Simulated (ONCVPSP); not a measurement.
# An ONCV potential for Os, from input to tests

Do these settings give a usable potential? It is generated, then checked for transferability, scattering, ghosts and hardness.

Program: ONCVPSP 4.0.1. Reference atom: PBE, scalar-relativistic, spherical and spin-unpolarised. All values are calculated.

## 1. The atom and the settings

The settings as typed:

```json
{"element": "osmium (Os, Z = 76)", "type": "optimised norm-conserving Vanderbilt (ONCV)", "frozen core": "[Xe] 4f14", "valence charge": "8", "reference configuration": "5d6 6s2", "partial waves": "6s: rc 2.50 bohr, ncon 3, nbas 7, qcut 2.6 1/bohr, 2 projectors, debl 3.2 Ha; p scattering state at 0.1 Ha: rc 2.70 bohr, ncon 4, nbas 8, qcut 3.6 1/bohr, 2 projectors, debl 0.6 Ha; 5d: rc 1.50 bohr, ncon 4, nbas 8, qcut 7.5 1/bohr, 2 projectors, debl 3.9 Ha", "local potential": "polynomial inside 1.20 bohr (lpopt 5, dvloc0 1 Ha)", "core correction": "not asked for"}
```

The outer shells as boxes (Hund's rule for the drawing; the calculation is spin-unpolarised):

```
[Xe] core
4f [↑↓][↑↓][↑↓][↑↓][↑↓][↑↓][↑↓]
5d [↑↓][↑ ][↑ ][↑ ][↑ ]
6s [↑↓]
```

The nodes and maxima of the atom's own shells, from an earlier all-electron run, set the scale for the radii.

All-electron outer shells of the reference configuration (PBE, scalar-relativistic, ld1.x):

```csv
shell,level (eV),outermost node (bohr),outermost maximum (bohr)
5p,-50.84,0.55,1.03
5d,-6.25,0.60,1.36
6s,-6.15,1.20,2.48
6p,-1.27,1.44,3.56
```

## 2. The generation run

Os.dat reads:

```
# ATOM AND REFERENCE CONFIGURATION
# atsym  z   nc   nv     iexc    psfile
  Os 76.00   12    2        4      upf
#
#   n    l    f
    1    0    2.00
    2    0    2.00
    2    1    6.00
    3    0    2.00
    3    1    6.00
    3    2   10.00
    4    0    2.00
    4    1    6.00
    4    2   10.00
    4    3   14.00
    5    0    2.00
    5    1    6.00
    5    2    6.00
    6    0    2.00
#
# PSEUDOPOTENTIAL AND OPTIMIZATION
# lmax
    2
#
#   l,   rc,      ep,       ncon, nbas, qcut
    0    2.50    0.00    3    7    2.60
    1    2.70    0.10    4    8    3.60
    2    1.50    0.00    4    8    7.50
#
# LOCAL POTENTIAL
# lloc, lpopt,  rc(5),   dvloc0
    4    5    1.20    1.00
#
# VANDERBILT-KLEINMAN-BYLANDER PROJECTORs
# l, nproj, debl
    0    2    3.20
    1    2    0.60
    2    2    3.90
#
# MODEL CORE CHARGE
# icmod, fcfact, rcfact
    0    0.00    0.00
#
# LOG DERIVATIVE ANALYSIS
# epsh1, epsh2, depsh
   -2.00    5.00    0.02
#
# OUTPUT GRID
# rlmax, drl
    6.00    0.01
#
# TEST CONFIGURATIONS
# ncnf
    4
# nvcnf
#   n    l    f
    2
    5    2    6.00
    6    0    1.00
#
    2
    5    2    6.00
    6    0    0.00
#
    2
    5    2    5.00
    6    0    0.00
#
    3
    5    2    6.00
    6    0    0.00
    6    1    1.00
#
```

On the command line:

```bash
$ oncvpsp.x < Os.dat > Os.out
```

Output in Os.out (without the consistency checks and plot data):

```text
ONCVPSP  (Optimized Norm-Conservinng Vanderbilt PSeudopotential)
scalar-relativistic version 4.0.1

#   n    l    f        energy (Ha)
    1    0    2.00    -2.7150734E+03
    2    0    2.00    -4.7284937E+02
    2    1    6.00    -4.1167993E+02
    3    0    2.00    -1.1003926E+02
    3    1    6.00    -9.2081844E+01
    3    2   10.00    -7.2038625E+01
    4    0    2.00    -2.3222497E+01
    4    1    6.00    -1.7333919E+01
    4    2   10.00    -1.0027450E+01
    4    3   14.00    -1.9101812E+00
    5    0    2.00    -3.3644808E+00
    5    1    6.00    -1.8683286E+00
    5    2    6.00    -2.2987448E-01
    6    0    2.00    -2.2589415E-01

Reference configufation results
  iterations    27
  all-electron total energy (Ha)   -1.72538533D+04

Begin loop to  construct optimized pseudo wave functions
and semi-local pseudopoentials for all angular momenta

   Wellstate for l =  0  n =  9
     eigenvalue =   2.9741
     asymptotic potential =   3.4741
     half-point radius =  4.8091

Calculating optimized projector #   1

 for l=   0

    Fraction of norm inside rc  0.366577
    Optimizing pswf for qcut=   2.59 a_B^-1,  ecut=   3.36 Ha
    Residual kinetic energy error=  1.25D-03 Ha

    Energy error per electron        Cutoff
         Ha          eV             Ha
         0.01000     0.27211        2.17
         0.00100     0.02721        3.94
         0.00010     0.00272       19.07
         0.00001     0.00027       31.92

Calculating optimized projector #   2

 for l=   0

    Fraction of norm inside rc  0.118106
    Optimizing pswf for qcut=   2.59 a_B^-1,  ecut=   3.36 Ha
    Residual kinetic energy error=  2.69D-01 Ha

    Energy error per electron        Cutoff
         Ha          eV             Ha
         0.01000     0.27211       15.84
         0.00100     0.02721       29.97
         0.00010     0.00272       51.21
         0.00001     0.00027       99.67

WARNING wellstate: moderately localized bound state found for n= 6 l=  1
WARNING scattering state with energy  0.05000000
WARNING will be used for the first projector

   Wellstate for l =  1  n =  6
     eigenvalue =   0.0500
     asymptotic potential =   0.5500
     half-point radius =  4.8104

   Wellstate for l =  1  n =  7
     eigenvalue =   0.6500
     asymptotic potential =   1.1500
     half-point radius =  5.5095

Calculating optimized projector #   1

 for l=   1

    Fraction of norm inside rc  0.299728
    Optimizing pswf for qcut=   3.61 a_B^-1,  ecut=   6.50 Ha
    Residual kinetic energy error=  1.96D-05 Ha

    Energy error per electron        Cutoff
         Ha          eV             Ha
         0.01000     0.27211        1.49
         0.00100     0.02721        3.23
         0.00010     0.00272        4.41
         0.00001     0.00027       17.46

Calculating optimized projector #   2

 for l=   1

    Fraction of norm inside rc  0.244531
    Optimizing pswf for qcut=   3.61 a_B^-1,  ecut=   6.50 Ha
    Residual kinetic energy error=  1.60D-03 Ha

    Energy error per electron        Cutoff
         Ha          eV             Ha
         0.01000     0.27211        2.61
         0.00100     0.02721        8.40
         0.00010     0.00272       33.58
         0.00001     0.00027       39.09

   Wellstate for l =  2  n =  7
     eigenvalue =   3.6701
     asymptotic potential =   4.1701
     half-point radius =  2.9523

Calculating optimized projector #   1

 for l=   2

    Fraction of norm inside rc  0.410574
    Optimizing pswf for qcut=   7.51 a_B^-1,  ecut=  28.20 Ha
    Residual kinetic energy error=  1.05D-05 Ha

    Energy error per electron        Cutoff
         Ha          eV             Ha
         0.01000     0.27211       12.76
         0.00100     0.02721       16.45
         0.00010     0.00272       19.56
         0.00001     0.00027       28.88

Calculating optimized projector #   2

 for l=   2

    Fraction of norm inside rc  0.093250
    Optimizing pswf for qcut=   7.51 a_B^-1,  ecut=  28.20 Ha
    Residual kinetic energy error=  4.79D-05 Ha

    Energy error per electron        Cutoff
         Ha          eV             Ha
         0.01000     0.27211       14.72
         0.00100     0.02721       18.86
         0.00010     0.00272       23.11
         0.00001     0.00027       49.87

Construct Vanderbilt / Kleinmman-Bylander projectors

B matrix Hermiticity error, ll=   0
   1   2    1.6256E-04

  Orthonormal projector coefficients  1.1622E+01  1.7102E+00

B matrix Hermiticity error, ll=   1
   1   2    3.0323E-05

  Orthonormal projector coefficients  5.3894E+00  9.5748E-01

B matrix Hermiticity error, ll=   2
   1   2   -4.8044E-04

  Orthonormal projector coefficients  5.1813E+00  7.9701E-01

Pseudoatom total energy  -14.899895

Diagnostic tests using Vanderbilt-Kleinman-Bylander pseudopotentials
  1 or more projectors used as specified by nproj input data

   l    rcore       rmatch      e in        delta e   norm test  slope test

   0   2.5039116   2.5799358  -0.2258941   0.0000298   1.0000804   1.0013562
   0   2.5039116   2.5799358   2.9741058   0.0006789   1.0001282   1.0001282

   1   2.7064048   2.7885771   0.0500000   0.0000012   1.0000774   1.0000774
   1   2.7064048   2.7885771   0.6500000   0.0000024   1.0001022   1.0001022

   2   1.5058809   1.5516028  -0.2298745   0.0000059   1.0000814   1.0001032
   2   1.5058809   1.5516028   3.6701255   0.0000511   1.0005000   1.0005000

 Testing for bound ghosts
   n   l    E NL Schr. Eq   E Basis Diag.   E Cutoff

       0                       -2.805644     29.77  WARNING - GHOST(-)
   1   0       -0.225864       -0.223843     29.77

       1                       -1.434412     41.00  WARNING - GHOST(-)
       1                       -0.031756     41.00  WARNING - GHOST(-)

   3   2       -0.229869       -0.218650    151.53

 Testing for highly-localized positive-energy ghosts
       l    <radius>/rc     E Basis Diag.   E Cutoff

       0        0.819786        4.179197     29.77  WARNING - GHOST(+)

Test configuration 0

   n   l     f        eae           eps        diff
   1   0  2.0000-2715.07338289
   2   0  2.0000 -472.84936549
   2   1  6.0000 -411.67992553
   3   0  2.0000 -110.03926245
   3   1  6.0000  -92.08184394
   3   2 10.0000  -72.03862519
   4   0  2.0000  -23.22249729
   4   1  6.0000  -17.33391857
   4   2 10.0000  -10.02745036
   4   3 14.0000   -1.91018119
   5   0  2.0000   -3.36448080
   5   1  6.0000   -1.86832863
   5   2  6.0000   -0.22987448   -0.22986860    5.88D-06
   6   0  2.0000   -0.22589415   -0.22586432    2.98D-05

    Total energies and differences
      AE_ref= -1.72538533D+04  AE_tst= -1.72538533D+04  dif=  0.00D+00
      PS_ref= -1.48998946D+01  PS_tst= -1.48998946D+01  dif=  1.42D-14
      PSP excitation error= -1.42D-14

Test configuration 1

   n   l     f        eae           eps        diff
   1   0  2.0000-2715.37036965
   2   0  2.0000 -473.14411200
   2   1  6.0000 -411.97472877
   3   0  2.0000 -110.33436812
   3   1  6.0000  -92.37695357
   3   2 10.0000  -72.33356469
   4   0  2.0000  -23.51781572
   4   1  6.0000  -17.62919982
   4   2 10.0000  -10.32261326
   4   3 14.0000   -2.20533468
   5   0  2.0000   -3.66027807
   5   1  6.0000   -2.16520566
   5   2  6.0000   -0.51959560   -0.51888991    7.06D-04
   6   0  1.0000   -0.48294298   -0.48243919    5.04D-04

    Total energies and differences
      AE_ref= -1.72538533D+04  AE_tst= -1.72535014D+04  dif=  3.52D-01
      PS_ref= -1.48998946D+01  PS_tst= -1.45479901D+01  dif=  3.52D-01
      PSP excitation error=  5.35D-05

Test configuration 2

   n   l     f        eae           eps        diff
   1   0  2.0000-2715.70820885
   2   0  2.0000 -473.47894437
   2   1  6.0000 -412.30964734
   3   0  2.0000 -110.66934890
   3   1  6.0000  -92.71194032
   3   2 10.0000  -72.66837248
   4   0  2.0000  -23.85293710
   4   1  6.0000  -17.96426499
   4   2 10.0000  -10.65750964
   4   3 14.0000   -2.54008427
   5   0  2.0000   -3.99490762
   5   1  6.0000   -2.50006319
   5   2  6.0000   -0.84242710   -0.83999337    2.43D-03

    Total energies and differences
      AE_ref= -1.72538533D+04  AE_tst= -1.72528797D+04  dif=  9.74D-01
      PS_ref= -1.48998946D+01  PS_tst= -1.39276379D+01  dif=  9.72D-01
      PSP excitation error=  1.31D-03

Test configuration 3

   n   l     f        eae           eps        diff
   1   0  2.0000-2716.21560750
   2   0  2.0000 -473.98818263
   2   1  6.0000 -412.81890238
   3   0  2.0000 -111.17600786
   3   1  6.0000  -93.21860051
   3   2 10.0000  -73.17551167
   4   0  2.0000  -24.35850478
   4   1  6.0000  -18.46982775
   4   2 10.0000  -11.16310435
   4   3 14.0000   -3.04472012
   5   0  2.0000   -4.49186805
   5   1  6.0000   -2.98701657
   5   2  5.0000   -1.28566109   -1.28533724    3.24D-04

    Total energies and differences
      AE_ref= -1.72538533D+04  AE_tst= -1.72518196D+04  dif=  2.03D+00
      PS_ref= -1.48998946D+01  PS_tst= -1.28689026D+01  dif=  2.03D+00
      PSP excitation error=  2.68D-03

Test configuration 4

   n   l     f        eae           eps        diff
   1   0  2.0000-2715.42956177
   2   0  2.0000 -473.20224328
   2   1  6.0000 -412.03281695
   3   0  2.0000 -110.39287306
   3   1  6.0000  -92.43545040
   3   2 10.0000  -72.39197792
   4   0  2.0000  -23.57650988
   4   1  6.0000  -17.68785857
   4   2 10.0000  -10.38118817
   4   3 14.0000   -2.26387945
   5   0  2.0000   -3.71903902
   5   1  6.0000   -2.22384313
   5   2  6.0000   -0.57184680   -0.57221204   -3.65D-04
   6   1  1.0000   -0.29004574   -0.28949411    5.52D-04

    Total energies and differences
      AE_ref= -1.72538533D+04  AE_tst= -1.72532755D+04  dif=  5.78D-01
      PS_ref= -1.48998946D+01  PS_tst= -1.43223116D+01  dif=  5.78D-01
      PSP excitation error=  1.97D-04
```

Wall time 3.4 s (1 thread of Intel Xeon 6975P-C, shared host).

The projector energies used in the p channel were 0.050, 0.650 Ha; the program set a typed value aside.

Partial waves on a coarse radial grid (AE all-electron, PS pseudo):

```
r (bohr)    6s AE   6s PS    5d AE   5d PS
   0.135  -0.1331  0.0103   0.2209  0.0045
   0.270   0.1297  0.0222  -0.2309  0.0338
   0.405   0.1498  0.0372  -0.3566  0.1032
   0.540  -0.0806  0.0573  -0.1378  0.2144
   0.675  -0.2612  0.0841   0.1654  0.3544
   0.810  -0.3100  0.1187   0.4273  0.5008
   0.945  -0.2519  0.1610   0.6143  0.6308
   1.080  -0.1323  0.2097   0.7295  0.7283
   1.215   0.0113  0.2630   0.7877  0.7856
   1.350   0.1544  0.3187   0.8047  0.8043
   1.485   0.2835  0.3752   0.7940  0.7939
   1.620   0.3927  0.4315   0.7657  0.7656
   1.755   0.4805  0.4864   0.7270  0.7269
   1.890   0.5477  0.5384   0.6828  0.6827
   2.025   0.5964  0.5846   0.6364  0.6363
   2.160   0.6290  0.6214   0.5898  0.5898
   2.295   0.6481  0.6455   0.5445  0.5444
   2.430   0.6559  0.6557   0.5011  0.5010
   2.565   0.6546  0.6546   0.4600  0.4600
   2.700   0.6460  0.6460   0.4215  0.4215
   2.835   0.6316  0.6316   0.3857  0.3857
   2.970   0.6129  0.6128   0.3525  0.3524
   3.105   0.5908  0.5908   0.3218  0.3217
   3.240   0.5664  0.5664   0.2935  0.2935
   3.375   0.5404  0.5404   0.2675  0.2675
   3.510   0.5135  0.5135   0.2437  0.2437
```

## 3. Transferability, from the output's test configurations

Excitation and ionisation energies from 5d6 6s2, with the error of the potential.

| valence configuration | charge | ΔE all-electron (eV) | error AE − PS (meV) |
| --- | --- | --- | --- |
| 5d6 6s1 | +1 | 9.577 | +1.5 |
| 5d6 6s0 | +2 | 26.492 | +36 |
| 5d5 6s0 | +3 | 55.339 | +73 |
| 5d6 6s0 6p1 | +1 | 15.722 | +5.4 |

## 4. Logarithmic derivatives

Taken from the files of the generation run. The phase is arctan(r·R′/R) of the radial function R, unwrapped, with energies in Ha. A pole is an energy at which the radial function vanishes at the test radius. The pseudo phase is shifted by a multiple of π to meet the all-electron one at the reference energy. Levels narrower than the energy grid can be missing from the poles. The last column is the largest difference on the grid between −0.5 and +0.5 Ha.

```tsv
channel	radius (bohr)	reference (Ha)	poles AE	poles PS	window around the reference with phases within 0.05 rad (Ha)	largest difference near zero (rad)
s	2.53	-0.23	1.07	1.05, 4.03	below 3.4	0.002
p	2.74	0.05	-1.85, 1.48	-1.42, 1.46, 3.49	-1.4 to 2.1	0.001
d	1.52	-0.23	2.35	2.35	the whole range	0.000
```

Phases (rad) along the scan:

```
E (Ha)    s AE    s PS    p AE    p PS
 -1.98   1.270   1.266   1.212   1.327
 -1.62   1.206   1.202  -1.804   1.276
 -1.26   1.094   1.089  -1.880  -1.874
 -0.90   0.842   0.837  -1.980  -1.982
 -0.54   0.095   0.091  -2.185  -2.187
 -0.18  -0.919  -0.919  -2.812  -2.813
  0.18  -1.296  -1.297  -3.969  -3.969
  0.54  -1.449  -1.452  -4.415  -4.415
  0.90  -1.538  -1.541  -4.581  -4.581
  1.26  -1.603  -1.607  -4.671  -4.673
  1.62  -1.663  -1.669  -4.737  -4.745
  1.98  -1.734  -1.741  -4.799  -4.831
  2.34  -1.841  -1.849  -4.877  -5.072
  2.70  -2.074  -2.079  -5.015  -7.393
  3.06  -2.897  -2.897  -5.442  -7.756
  3.42  -4.055  -4.111  -6.946  -7.842
  3.78  -4.388  -4.495  -7.508  -7.894
  4.14  -4.513  -4.951  -7.661  -7.941
  4.50  -4.579  -7.486  -7.733  -7.996
  4.86  -4.622  -7.656  -7.777  -8.079
```

## 5. Convergence and ghost test

Read off the output, the cutoffs (Ha) at which the residual kinetic energy of the hardest occupied pseudo-wave falls to 1 and 0.1 mHa per electron: 16 Ha and 20 Ha.

The program's own ghost test: GHOST(-) flagged for s at -76.3 eV, p at -39.0 eV (a further GHOST(-) flag falls on a real empty level of the atom); GHOST(+) flagged for s at 113.7 eV.

Cutoff (Ha) at which the first wave of each channel reaches a given error (Ha per electron):

```
  error     s     p     d
1.0e-02   2.2   1.5  12.8
3.2e-03   2.8   2.5  14.7
1.0e-03   3.9   3.2  16.5
3.2e-04   9.4   3.8  18.1
1.0e-04  19.1   4.4  19.6
3.2e-05  23.1   5.6  21.0
1.0e-05  31.9  17.5  28.9
```

## 6. Results

| quantity | value |
| --- | --- |
| cutoffs for 1 and 0.1 mHa per electron, occupied waves | 16 Ha and 20 Ha |
| bound ghosts | s at -76.35 eV, p at -39.03 eV |
| GHOST(+) flags | s at 114 eV |
| largest test error (AE − PS) | +73 meV, for 5d5 6s0 |
| largest phase difference near zero energy, channels read | 0.002 rad |
| projector energies reset by the program | p: 0.050, 0.650 Ha |

**Reading.** A bound ghost (s, p) makes it unfit for use: electrons can fall into a state that the atom doesn't have. By total energies transferability is fair: the largest error is 73 meV on 55.3 eV, for 5d5 6s0. That test lies far up in energy; among those under 40 eV, nearer to bonding, the largest error is 36 meV. The potential is soft on the atom at that tolerance: the looser tolerance needs 16 Ha. At the looser tolerance the 5d wave is the slowest; 6s needs 4 Ha. Near zero energy the phases of the channels with partial waves agree within 0.002 rad. The program also flags highly localised states, GHOST(+) (s).
